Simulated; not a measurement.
**NaSr3: a trial structure relaxed**

Aim: relax NaSr3 from this start, AlF3 type (R-3c, No. 167), and see where it ends.

Method: DFT PBE, scalar-relativistic, plane waves, PAW.

1 further run of the same task is left out (it didn't finish).

## (1) The structure to begin with

Symmetry: R-3c, No. 167, trigonal system. The conventional cell has a = 8.160 Å, b = 8.160 Å, c = 20.599 Å, α = 90.00°, β = 90.00°, γ = 120.00°. Around Na (site symmetry -3) lie 6 Sr at 2.97 Å. Around Sr (site symmetry 2) lie 2 Na at 2.97 Å.

Structure file:

```cif
data_structure
_symmetry_space_group_name_H-M 'P 1'
_symmetry_Int_Tables_number 1
_cell_length_a 8.3274
_cell_length_b 8.3274
_cell_length_c 8.3274
_cell_angle_alpha 58.677
_cell_angle_beta 58.677
_cell_angle_gamma 58.677
_cell_volume 395.99
loop_
_atom_site_label
_atom_site_type_symbol
_atom_site_fract_x
_atom_site_fract_y
_atom_site_fract_z
_atom_site_occupancy
Na1 Na 0.50000 0.50000 0.50000 1
Na2 Na 0.00000 0.00000 0.00000 1
Sr1 Sr 0.17750 0.32250 0.75000 1
Sr2 Sr 0.75000 0.17750 0.32250 1
Sr3 Sr 0.32250 0.75000 0.17750 1
Sr4 Sr 0.82250 0.67750 0.25000 1
Sr5 Sr 0.25000 0.82250 0.67750 1
Sr6 Sr 0.67750 0.25000 0.82250 1
```

## (2) A first look at the start

File input.yaml:

```yaml
crystal:
  lattice:
    - [4.0801919089, 2.3556998968, 6.8664889895]
    - [-4.0801919089, 2.3556998968, 6.8664889895]
    - [0.0, -4.7113997938, 6.8664889895]
  atoms:
    - { symbol: Na, position: [0.5, 0.5, 0.5] }
    - { symbol: Na, position: [0.0, 0.0, 0.0] }
    - { symbol: Sr, position: [0.1775, 0.3225, 0.75] }
    - { symbol: Sr, position: [0.75, 0.1775, 0.3225] }
    - { symbol: Sr, position: [0.3225, 0.75, 0.1775] }
    - { symbol: Sr, position: [0.8225, 0.6775, 0.25] }
    - { symbol: Sr, position: [0.25, 0.8225, 0.6775] }
    - { symbol: Sr, position: [0.6775, 0.25, 0.8225] }
basis:
  ecutwfc: 420
kpoints:
  mp_grid: { grid: [3, 3, 3] }
hamiltonian:
  xc: pbe
scf:
  occupations: { method: gaussian, width: 0.1 }
  lower_state_search: "off"
output:
  forces: true
  stress: true
  eigenvalues: true
```

Run with:

```sh
dft run input.yaml --threads 1 --pin off --max-ram 2560MiB --backend cpu --events-out ev --progress --plain --runs-dir out
```

The log of the run (excerpt; [...] marks lines left out):

```text
[...]
SCF converged after 9 iterations
Free energy (F): -24232.116804 eV
[...]
E sigma→0 (E₀):  -24232.077921 eV
Entropy (-TS):   -0.077765 eV (-9.721 meV/atom)
Fermi energy:    4.566150 eV
[...]
--- Forces (eV/Å), atoms counted from 1 ---
  atom   1  Na    -0.00000000    -0.00000000    -0.00000000
  atom   2  Na    -0.00000000    -0.00000000     0.00000000
  atom   3  Sr    -0.73231928     0.00000000    -0.00000000
  atom   4  Sr     0.36615964    -0.63420710    -0.00000000
  atom   5  Sr     0.36615964     0.63420710     0.00000000
  atom   6  Sr     0.73231928    -0.00000000     0.00000000
  atom   7  Sr    -0.36615964     0.63420710     0.00000000
  atom   8  Sr    -0.36615964    -0.63420710    -0.00000000
[...]
--- Stress (GPa, compression-positive) ---
        4.847365       0.000000      -0.000000
        0.000000       4.847365      -0.000000
       -0.000000      -0.000000       4.991767
  P = ⅓ Tr σ = 4.8955 GPa (48.955 kbar)
--- Band table (eV; the first three rows and the last of 6) ---
[...]
```

Run time: 6.5 s. Hardware: 1 thread of Arm Neoverse V2, shared host; peak memory 0.55 GiB.

From the probe: pressure 4.9 GPa, largest force 0.73 eV/Å, gap on this mesh none (metal). With stress or forces this large, a rough relaxation on a coarse mesh goes ahead of the careful one.

## (3) Rough relaxation on the coarse mesh

Changes to input.yaml since step 2:

```diff
@@ -27 +27,6 @@
   eigenvalues: true
+relax:
+  adjacent_minimum: "off"
+  f_tol: 0.04
+  max_steps: 70
+  cell: { stress_tol: 0.4 }
```

Run with:

```sh
dft run input.yaml --threads 1 --pin off --max-ram 2560MiB --backend cpu --events-out ev --progress --plain --runs-dir out
```

The log of the run:

```text
Warning: RAYON_NUM_THREADS=1 ignored (pool sized by the plan → 1); use --threads N
Engine: dft, aarch64-unknown-linux-gnu
Pseudopotentials: kind: paw
Pseudopotential: Na, paw, valence charge 9, recommended cutoff 420 eV (normal), Na.paw
Pseudopotential: Sr, paw, valence charge 10, recommended cutoff 420 eV (normal), Sr.paw
Functional definition: PBE
  parameter kappa = 0.804
  parameter beta = 0.06672455060314922
  exchange = pbe_x(kappa = kappa, mu = beta*pi^2/3)
  correlation = pbe_c(beta = beta)
Crystal: 8 atoms, lattice volume = 395.992 Å³
Basis set: ecut = 420 eV, 7739 PW (Γ), exchange–correlation on 120×120×120 points (8 copies of the dense FFT grid, shifted against one another)
Bands: 47, of which v1, the nominal top of the filled ones, is band 39 counted from 1 (38 counted from 0)
Symmetry: 12 space group operations
Space group: R-3c (ITA 167), of the structure as read, at distance tolerance 7.3e-5 Å
k-points: 6 of 27
Non-local potential: Na, projectors of the file, l = 0: 3, l = 1: 2, l = 2: 1
Non-local potential: Sr, projectors of the file, l = 0: 3, l = 1: 2, l = 2: 2
PAW form: soft (Blöchl's): semilocal exchange-correlation on the pseudo side does not see the compensation charge
PAW one-centre angular grid: Na, 110 points (default); XC on 64 Gauss nodes
PAW one-centre angular grid: Sr, 110 points (default); XC on 64 Gauss nodes
Initial density: superposition of atomic densities (neutral atoms: chi_scale 0, normalization atom), corrected by the library's trained network
Initial wavefunctions: pseudopotential atomic-orbital guess
Functional: x = pbe(κ = 0.804, μ = 0.2195149727645171), c = pbe(β = 0.06672455060314922)
SCF iter   1: F=—  HF=-24232.171608 eV  |F-HF|=—  |Δ(HF+E_count)|=         —  Δρ=3.86e-3  dr2=3.07e-1  ethr=1.77e-3  ⟨swp⟩=11.5  Hψ=1466  notcnv=0
preconditioner: auto → LDOS  [metal: Δε(μ)=0.033 eV  Ē_g=1.765 eV  σ=0.100 eV  W_gap=0.19  n_scr=58 (ndim 8)  ℏωp=7.0 eV  f_vac=0.016  D(μ)=15.97/eV (n_scr^D=136)  β→1.0]
SCF iter   2: F=—  HF=-24232.123287 eV  |F-HF|=—  |Δ(HF+E_count)|=   4.83e-2  Δρ=1.95e-3  dr2=4.93e-2  ethr=3.94e-4  ⟨swp⟩=3.0  Hψ=463  notcnv=0
preconditioner: auto → Kerker (q_TF=auto, 2.081 Å⁻¹)  [metal: Δε(μ)=0.043 eV  Ē_g=1.758 eV  σ=0.100 eV  W_gap=0.24  n_scr=58 (ndim 8)  ℏωp=7.0 eV  f_vac=0.005  D(μ)=15.98/eV (n_scr^D=136)  β→0.5]
SCF iter   3: F=—  HF=-24232.117410 eV  |F-HF|=—  |Δ(HF+E_count)|=   5.88e-3  Δρ=8.76e-4  dr2=5.37e-3  ethr=6.31e-5  ⟨swp⟩=2.0  Hψ=453  notcnv=0
SCF iter   4: F=—  HF=-24232.116861 eV  |F-HF|=—  |Δ(HF+E_count)|=   5.49e-4  Δρ=4.13e-4  dr2=1.26e-3  ethr=6.88e-6  ⟨swp⟩=2.0  Hψ=429  notcnv=0
SCF iter   5: F=—  HF=-24232.116704 eV  |F-HF|=—  |Δ(HF+E_count)|=   1.57e-4  Δρ=1.19e-4  dr2=7.63e-5  ethr=1.62e-6  ⟨swp⟩=2.2  Hψ=511  notcnv=0
SCF iter   6: F=—  HF=-24232.116799 eV  |F-HF|=—  |Δ(HF+E_count)|=   9.51e-5  Δρ=3.72e-5  dr2=1.42e-5  ethr=9.78e-8  ⟨swp⟩=2.0  Hψ=333  notcnv=0  defer=1
SCF iter   7: F=—  HF=-24232.116804 eV  |F-HF|=—  |Δ(HF+E_count)|=   4.85e-6  Δρ=1.39e-5  dr2=2.43e-6  ethr=1.82e-8  ⟨swp⟩=2.0  Hψ=324  notcnv=0  defer=1
SCF iter   8: F=—  HF=-24232.116804 eV  |F-HF|=—  |Δ(HF+E_count)|=   1.26e-7  Δρ=4.45e-6  dr2=1.25e-7  ethr=3.12e-9  ⟨swp⟩=3.0  Hψ=514  notcnv=0  defer=1
SCF iter   9: F=-24232.116804 eV  HF=-24232.116804 eV  |F-HF|=1.45e-9  |Δ(HF+E_count)|=   2.63e-8  Δρ=1.40e-6  dr2=1.68e-8  ethr=1.28e-10  ⟨swp⟩=9.3  Hψ=1213  notcnv=0
SCF 1 converged in 9 iterations: F = -24232.116804 eV  dr2 = 1.68e-8
relax step   1: F+E_penalty+E_count = -24232.11680416 eV  Δ(F+E_penalty+E_count) = +0.000e0 eV  max|allowed force component| = 7.323e-1 eV/Å  Δτ_max = 0.0000 Å  P = +4.895 GPa  Ω = 395.992 Å³  (9 SCF iters, dr2 threshold 1.00e-7 eV, accepted)
Crystal: 8 atoms, lattice volume = 441.446 Å³
Basis set: ecut = 420 eV, 8645 PW (Γ), exchange–correlation on 120×120×120 points (8 copies of the dense FFT grid, shifted against one another)
Initial density: handed on by an earlier stage of this run
Initial wavefunctions: those handed on with the density
iter 1 solved again at ethr=7.92e-5 eV; its pass at ethr=3.10e-3 eV (dr2=6.18e-2 eV) is discarded
SCF iter   1: F=—  HF=-24233.927207 eV  |F-HF|=—  |Δ(HF+E_count)|=         —  Δρ=3.15e-3  dr2=6.02e-2  ethr=7.92e-5  ⟨swp⟩=1.7  Hψ=1774  notcnv=0
preconditioner: auto → Kerker (q_TF=auto, 2.044 Å⁻¹)  [metal: Δε(μ)=0.072 eV  Ē_g=1.805 eV  σ=0.100 eV  W_gap=0.37  n_scr=58 (ndim 8)  ℏωp=6.6 eV  f_vac=0.000  D(μ)=14.21/eV (n_scr^D=112)]
SCF iter   2: F=—  HF=-24233.927568 eV  |F-HF|=—  |Δ(HF+E_count)|=   3.61e-4  Δρ=1.97e-3  dr2=2.73e-2  ethr=7.71e-5  ⟨swp⟩=1.0  Hψ=282  notcnv=0
SCF iter   3: F=—  HF=-24233.930575 eV  |F-HF|=—  |Δ(HF+E_count)|=   3.01e-3  Δρ=3.76e-4  dr2=1.31e-3  ethr=3.50e-5  ⟨swp⟩=2.0  Hψ=329  notcnv=0
SCF iter   4: F=—  HF=-24233.930748 eV  |F-HF|=—  |Δ(HF+E_count)|=   1.73e-4  Δρ=2.01e-4  dr2=3.92e-4  ethr=1.69e-6  ⟨swp⟩=2.2  Hψ=526  notcnv=0
SCF iter   5: F=—  HF=-24233.930745 eV  |F-HF|=—  |Δ(HF+E_count)|=   3.01e-6  Δρ=6.72e-5  dr2=5.34e-5  ethr=5.02e-7  ⟨swp⟩=2.0  Hψ=505  notcnv=0
SCF iter   6: F=—  HF=-24233.930744 eV  |F-HF|=—  |Δ(HF+E_count)|=   7.50e-7  Δρ=2.25e-5  dr2=1.10e-5  ethr=6.84e-8  ⟨swp⟩=1.5  Hψ=286  notcnv=0
SCF iter   7: F=—  HF=-24233.930744 eV  |F-HF|=—  |Δ(HF+E_count)|=   1.75e-7  Δρ=9.91e-6  dr2=1.16e-6  ethr=1.41e-8  ⟨swp⟩=2.0  Hψ=314  notcnv=0
SCF iter   8: F=-24233.930744 eV  HF=-24233.930744 eV  |F-HF|=2.12e-8  |Δ(HF+E_count)|=   1.60e-7  Δρ=2.59e-6  dr2=6.04e-8  ethr=1.03e-9  ⟨swp⟩=8.5  Hψ=1241  notcnv=0
SCF 2 converged in 8 iterations: F = -24233.930744 eV  dr2 = 6.04e-8
relax step   2: F+E_penalty+E_count = -24233.93074436 eV  Δ(F+E_penalty+E_count) = -1.814e0 eV  max|allowed force component| = 6.134e-1 eV/Å  Δτ_max = 0.1948 Å  P = +2.316 GPa  Ω = 441.446 Å³  energy of the carried Pulay correction = -7.223e-4 eV  (8 SCF iters, dr2 threshold 8.00e-7 eV, accepted)
Crystal: 8 atoms, lattice volume = 464.940 Å³
Basis set: ecut = 420 eV, 9103 PW (Γ), exchange–correlation on 120×120×120 points (8 copies of the dense FFT grid, shifted against one another)
iter 1 solved again at ethr=8.51e-5 eV; its pass at ethr=3.10e-3 eV (dr2=6.64e-2 eV) is discarded
SCF iter   1: F=—  HF=-24234.870168 eV  |F-HF|=—  |Δ(HF+E_count)|=         —  Δρ=2.86e-3  dr2=6.52e-2  ethr=8.51e-5  ⟨swp⟩=2.7  Hψ=1679  notcnv=0
preconditioner: auto → Kerker (q_TF=auto, 2.026 Å⁻¹)  [metal: Δε(μ)=0.061 eV  Ē_g=1.780 eV  σ=0.100 eV  W_gap=0.32  n_scr=58 (ndim 8)  ℏωp=6.4 eV  f_vac=0.000  D(μ)=12.71/eV (n_scr^D=76)]
SCF iter   2: F=—  HF=-24234.867837 eV  |F-HF|=—  |Δ(HF+E_count)|=   2.33e-3  Δρ=1.76e-3  dr2=2.94e-2  ethr=8.37e-5  ⟨swp⟩=1.0  Hψ=282  notcnv=0
SCF iter   3: F=—  HF=-24234.867749 eV  |F-HF|=—  |Δ(HF+E_count)|=   8.80e-5  Δρ=3.31e-4  dr2=1.12e-3  ethr=3.77e-5  ⟨swp⟩=2.0  Hψ=328  notcnv=0
SCF iter   4: F=—  HF=-24234.867878 eV  |F-HF|=—  |Δ(HF+E_count)|=   1.30e-4  Δρ=1.36e-4  dr2=2.58e-4  ethr=1.44e-6  ⟨swp⟩=3.2  Hψ=539  notcnv=0
SCF iter   5: F=—  HF=-24234.867903 eV  |F-HF|=—  |Δ(HF+E_count)|=   2.50e-5  Δρ=6.45e-5  dr2=2.59e-5  ethr=3.31e-7  ⟨swp⟩=2.0  Hψ=432  notcnv=0
SCF iter   6: F=—  HF=-24234.867900 eV  |F-HF|=—  |Δ(HF+E_count)|=   3.12e-6  Δρ=2.23e-5  dr2=5.81e-6  ethr=3.32e-8  ⟨swp⟩=2.8  Hψ=545  notcnv=0
SCF iter   7: F=—  HF=-24234.867900 eV  |F-HF|=—  |Δ(HF+E_count)|=   2.31e-7  Δρ=1.11e-5  dr2=1.11e-6  ethr=7.45e-9  ⟨swp⟩=2.2  Hψ=478  notcnv=0
SCF iter   8: F=-24234.867900 eV  HF=-24234.867900 eV  |F-HF|=3.01e-8  |Δ(HF+E_count)|=   6.24e-8  Δρ=5.59e-6  dr2=1.72e-7  ethr=1.03e-9  ⟨swp⟩=9.0  Hψ=1285  notcnv=0
SCF 3 converged in 8 iterations: F = -24234.867900 eV  dr2 = 1.72e-7
relax step   3: F+E_penalty+E_count = -24234.86789986 eV  Δ(F+E_penalty+E_count) = -9.372e-1 eV  max|allowed force component| = 5.170e-1 eV/Å  Δτ_max = 0.1950 Å  P = +0.972 GPa  Ω = 464.940 Å³  energy of the carried Pulay correction = -1.066e-3 eV  (8 SCF iters, dr2 threshold 8.00e-7 eV, accepted)
[... 12 lines left out ...]
relax step   4: F+E_penalty+E_count = -24235.48902857 eV  Δ(F+E_penalty+E_count) = -6.211e-1 eV  max|allowed force component| = 4.241e-1 eV/Å  Δτ_max = 0.1950 Å  P = +0.181 GPa  Ω = 473.517 Å³  energy of the carried Pulay correction = -1.187e-3 eV  (7 SCF iters, dr2 threshold 8.00e-7 eV, accepted)
[... 12 lines left out ...]
relax step   5: F+E_penalty+E_count = -24235.96443558 eV  Δ(F+E_penalty+E_count) = -4.754e-1 eV  max|allowed force component| = 3.211e-1 eV/Å  Δτ_max = 0.1950 Å  P = -0.225 GPa  Ω = 469.866 Å³  energy of the carried Pulay correction = -1.136e-3 eV  (7 SCF iters, dr2 threshold 8.00e-7 eV, accepted)
[... 12 lines left out ...]
relax step   6: F+E_penalty+E_count = -24236.29203572 eV  Δ(F+E_penalty+E_count) = -3.276e-1 eV  max|allowed force component| = 1.497e-1 eV/Å  Δτ_max = 0.1927 Å  P = -0.271 GPa  Ω = 457.344 Å³  energy of the carried Pulay correction = -9.569e-4 eV  (7 SCF iters, dr2 threshold 8.00e-7 eV, accepted)
[... 12 lines left out ...]
relax step   7: F+E_penalty+E_count = -24236.30099359 eV  Δ(F+E_penalty+E_count) = -8.958e-3 eV  max|allowed force component| = 1.982e-1 eV/Å  Δτ_max = 0.1878 Å  P = +0.074 GPa  Ω = 440.572 Å³  energy of the carried Pulay correction = -7.092e-4 eV  (7 SCF iters, dr2 threshold 8.00e-7 eV, accepted)
[... 12 lines left out ...]
relax step   8: F+E_penalty+E_count = -24236.35379036 eV  Δ(F+E_penalty+E_count) = -5.280e-2 eV  max|allowed force component| = 2.526e-2 eV/Å  Δτ_max = 0.1005 Å  P = -0.124 GPa  Ω = 447.740 Å³  energy of the carried Pulay correction = -8.163e-4 eV  (6 SCF iters, dr2 threshold 8.00e-7 eV, accepted)
Initial wavefunctions: pseudopotential atomic-orbital guess (no wavefunctions were taken with the density)
iter 1 solved again at ethr=4.70e-7 eV; its pass at ethr=3.10e-3 eV (dr2=3.66e-4 eV) is discarded
SCF iter   1: F=—  HF=-24236.352263 eV  |F-HF|=—  |Δ(HF+E_count)|=         —  Δρ=2.39e-4  dr2=7.63e-6  ethr=4.70e-7  ⟨swp⟩=6.0  Hψ=2609  notcnv=0
preconditioner: auto → Kerker (q_TF=auto, 2.039 Å⁻¹)  [metal: Δε(μ)=0.088 eV  Ē_g=1.814 eV  σ=0.100 eV  W_gap=0.45  n_scr=58 (ndim 8)  ℏωp=6.6 eV  f_vac=0.000  D(μ)=12.74/eV (n_scr^D=76)]
SCF iter   2: F=—  HF=-24236.354136 eV  |F-HF|=—  |Δ(HF+E_count)|=   1.87e-3  Δρ=1.20e-4  dr2=1.81e-6  ethr=9.79e-9  ⟨swp⟩=2.0  Hψ=523  notcnv=0
SCF iter   3: F=—  HF=-24236.354798 eV  |F-HF|=—  |Δ(HF+E_count)|=   6.62e-4  Δρ=1.13e-5  dr2=1.50e-7  ethr=2.32e-9  ⟨swp⟩=2.0  Hψ=529  notcnv=0
SCF iter   4: F=—  HF=-24236.354803 eV  |F-HF|=—  |Δ(HF+E_count)|=   4.86e-6  Δρ=2.26e-6  dr2=7.59e-8  ethr=1.92e-10  ⟨swp⟩=2.0  Hψ=523  notcnv=0
SCF iter   5: F=—  HF=-24236.354803 eV  |F-HF|=—  |Δ(HF+E_count)|=   1.96e-8  Δρ=8.48e-7  dr2=7.85e-9  ethr=9.73e-11  ⟨swp⟩=2.0  Hψ=327  notcnv=0
SCF iter   6: F=-24236.354803 eV  HF=-24236.354803 eV  |F-HF|=1.96e-10  |Δ(HF+E_count)|=   8.71e-9  Δρ=2.17e-7  dr2=5.36e-10  ethr=6.56e-12  ⟨swp⟩=6.3  Hψ=1023  notcnv=0
SCF 9 converged in 6 iterations: F = -24236.354803 eV  dr2 = 5.36e-10
relax step   9: F+E_penalty+E_count = -24236.35480313 eV  Δ(F+E_penalty+E_count) = -1.013e-3 eV  max|allowed force component| = 2.526e-2 eV/Å  Δτ_max = 0.0000 Å  P = -0.121 GPa  Ω = 447.740 Å³  stress off target by 1.42e-1 GPa  SCF on the basis re-selected at this cell (its energy is not comparable with the rows above)  (6 SCF iters)
basis re-selected at this cell: Δ(F+E_penalty+E_count) = -1.013e-3 eV, ΔP = +0.003 GPa vs the last step (what re-selecting the basis moved, of the pressure what is left beyond the Pulay correction that the steps carried, after the strain that the cell walked since its last selection, with what the two solves' SCF thresholds leave and, on support functions, any second-order correction that the steps lacked; it is no measure of the basis error at this ecutwfc). This SCF's stress stands 1.42e-1 GPa from its target on what of the cell is left free (relax.cell.stress_tol is 4.00e-1 GPa) and its largest allowed force component is 2.53e-2 eV/Å (relax.f_tol is 4.00e-2 eV/Å): within both
SCF converged after 6 iterations
Free energy (F): -24236.354803 eV
Harris-Foulkes:  -24236.354803 eV  (|F-HF|=1.96e-10)
Internal energy: -24236.291085 eV  (E = F + TS)
E sigma→0 (E₀):  -24236.322944 eV
Entropy (-TS):   -0.063718 eV (-7.965 meV/atom)
Fermi energy:    3.874499 eV
--- Per-component energies (eV) ---
  E_band       = -1352.357342
  E_kinetic    = 1684.489755
  E_local      = -7998.216625  (includes V_loc(G=0)·N_el)
  E_nonlocal   = 1447.734787
  E_hartree    = 2444.158459
  E_xc         = -1101.574370
  E_vxc        = -1050.633361  (∫ρ·V_xc dr)
  E_paw        = -16694.530605  (= ΣΔE_a)
  E_vpaw       = -324.049328  (= ΣTr[D̂ρ^β])
  E_aug_tail   = -0.000068  (compensation charges beyond the density's cutoff)
  E_ewald      = -4018.352418
  E_smearing   = -0.063718  (= −TS)
  E_closure    = 0.000000  (closes the sum)
  Σ components = -24236.354803   (vs F -24236.354803, Δ=0.00e0)
--- Forces (eV/Å), atoms counted from 1 ---
  atom   1  Na     0.00000000     0.00000000     0.00000000
  atom   2  Na    -0.00000000    -0.00000000     0.00000000
  atom   3  Sr    -0.02525559     0.00000000     0.00000000
  atom   4  Sr     0.01262779    -0.02187198    -0.00000000
  atom   5  Sr     0.01262779     0.02187198     0.00000000
  atom   6  Sr     0.02525559    -0.00000000    -0.00000000
  atom   7  Sr    -0.01262779     0.02187198     0.00000000
  atom   8  Sr    -0.01262779    -0.02187198    -0.00000000
  max |Σ_I F_I| component: 1.73e-17 eV/Å
--- Stress (GPa, compression-positive) ---
       -0.110631       0.000000      -0.000000
       -0.000000      -0.110631       0.000000
       -0.000000       0.000000      -0.142326
  P = ⅓ Tr σ = -0.1212 GPa (-1.212 kbar)
--- Band table (eV; the first three rows and the last of 6) ---
  k-point 0: bands = ["-49.0364", "-49.0364", "-33.1472", "-33.1428", "-33.1424", "-33.1424", "-33.1412", "-33.1412", "-20.9722", "-20.9722", "-20.9717", "-20.9717", "-20.9679", "-20.9676", "-15.1445", "-15.1441", "-15.1385", "-15.1385", "-15.1347", "-15.1347", "-15.1320", "-15.1115", "-15.0987", "-15.0978", "-15.0978", "-15.0804", "-15.0804", "-15.0759", "-15.0759", "-15.0719", "-15.0719", "-15.0626", "0.4218", "2.8676", "3.1276", "3.5050", "3.5050", "3.5465", "3.5465", "3.7276", "3.8247", "3.9411", "3.9429", "4.0199", "4.0199", "4.4557", "4.4557"]
  k-point 1: bands = ["-49.0364", "-49.0364", "-33.1462", "-33.1442", "-33.1422", "-33.1418", "-33.1416", "-33.1413", "-20.9721", "-20.9721", "-20.9719", "-20.9719", "-20.9678", "-20.9677", "-15.1476", "-15.1449", "-15.1386", "-15.1382", "-15.1319", "-15.1246", "-15.1194", "-15.1078", "-15.1027", "-15.0972", "-15.0954", "-15.0850", "-15.0840", "-15.0826", "-15.0783", "-15.0755", "-15.0718", "-15.0667", "0.8403", "1.9749", "2.8949", "2.9740", "3.1284", "3.3564", "3.6503", "3.6806", "3.9772", "4.0795", "4.1302", "4.7278", "4.7482", "4.9474", "4.9516"]
  k-point 2: bands = ["-49.0364", "-49.0364", "-33.1460", "-33.1437", "-33.1427", "-33.1421", "-33.1417", "-33.1410", "-20.9722", "-20.9720", "-20.9720", "-20.9717", "-20.9678", "-20.9677", "-15.1456", "-15.1399", "-15.1387", "-15.1340", "-15.1305", "-15.1226", "-15.1203", "-15.1079", "-15.1026", "-15.1005", "-15.0947", "-15.0867", "-15.0848", "-15.0843", "-15.0810", "-15.0759", "-15.0739", "-15.0686", "0.9594", "2.3792", "2.4149", "2.6500", "2.7706", "2.9829", "4.0144", "4.0938", "4.2249", "4.2517", "4.3456", "4.5719", "4.7539", "4.8186", "4.8743"]
  k-point 5: bands = ["-49.0364", "-49.0364", "-33.1449", "-33.1449", "-33.1425", "-33.1424", "-33.1413", "-33.1413", "-20.9721", "-20.9721", "-20.9719", "-20.9719", "-20.9678", "-20.9678", "-15.1462", "-15.1395", "-15.1324", "-15.1311", "-15.1260", "-15.1240", "-15.1133", "-15.1091", "-15.1066", "-15.1000", "-15.0966", "-15.0886", "-15.0871", "-15.0835", "-15.0814", "-15.0772", "-15.0760", "-15.0741", "1.4165", "1.7294", "1.9048", "2.7316", "2.9591", "3.7523", "3.8523", "3.9859", "4.0267", "4.1089", "4.5664", "4.7500", "4.8409", "4.9664", "5.0161"]
--- Relaxed structure (8 steps of the walk, 8 accepted, 1 SCFs on fresh bases) ---
  F+E_penalty+E_count = -24236.35480313 eV   max|allowed force component| = 2.526e-2 eV/Å   (the final SCF, on the basis selected at the relaxed cell)
  cell:  # Å, volume = 447.7404 Å³
    - [4.194353723352278, 2.421611251218281, 7.346924033057114]
    - [-4.194353723352278, 2.421611251218281, 7.346924033057114]
    - [3.159846604284488e-33, -4.843222502543559, 7.346924033021846]
  atoms:
    - { symbol: Na, position: [0.5, 0.5, 0.5] }
    - { symbol: Na, position: [-1.3159892380655666e-18, 2.297848021377204e-18, -9.818587833183814e-19] }
    - { symbol: Sr, position: [0.04762507157424606, 0.452374928425754, 0.75] }
    - { symbol: Sr, position: [0.75, 0.047625071574246, 0.45237492842575383] }
    - { symbol: Sr, position: [0.4523749284257542, 0.7500000000000002, 0.047625071574246225] }
    - { symbol: Sr, position: [0.9523749284257541, 0.5476250715742462, 0.2500000000000001] }
    - { symbol: Sr, position: [0.25000000000000017, 0.9523749284257541, 0.5476250715742462] }
    - { symbol: Sr, position: [0.5476250715742459, 0.2499999999999999, 0.9523749284257539] }
```

It took 61 s on 1 thread of Arm Neoverse V2, shared host; peak memory 0.59 GiB.

Step by step:

| step | energy from step 1 (eV/cell) | largest force component (eV/Å) | pressure (GPa) | volume (Å³) |
| --- | --- | --- | --- | --- |
| 1 | 0.0000 | 0.7323 | 4.90 | 395.99 |
| 2 | -1.8139 | 0.6134 | 2.32 | 441.45 |
| 3 | -2.7511 | 0.5170 | 0.97 | 464.94 |
| 4 | -3.3722 | 0.4241 | 0.18 | 473.52 |
| 5 | -3.8476 | 0.3211 | -0.22 | 469.87 |
| 6 | -4.1752 | 0.1497 | -0.27 | 457.34 |
| 7 | -4.1842 | 0.1982 | 0.07 | 440.57 |
| 8 | -4.2370 | 0.0253 | -0.12 | 447.74 |
| 9 | -4.2380 | 0.0253 | -0.12 | 447.74 |

Step 1 is the start. Step 9 repeats the geometry before it on a plane-wave basis chosen anew for that cell, so its energy need not be comparable with the rows above.

Lengths and angles in the start's conventional setting:

|  | before | after | change |
| --- | --- | --- | --- |
| a (Å) | 8.160 | 8.389 | +2.8 % |
| b (Å) | 8.160 | 8.389 | +2.8 % |
| c (Å) | 20.599 | 22.041 | +7.0 % |
| volume (Å³/atom) | 49.50 | 55.97 | +13.1 % |
| shortest distance (Å) | 2.974 | 3.481 | +17.1 % |
| space group (0.01 Å) | R-3c | R-3c | same |

Forces and stress were held to the start's 12 operations: a distortion of lower symmetry was not tested.

(Continued in part 2 of 3.)
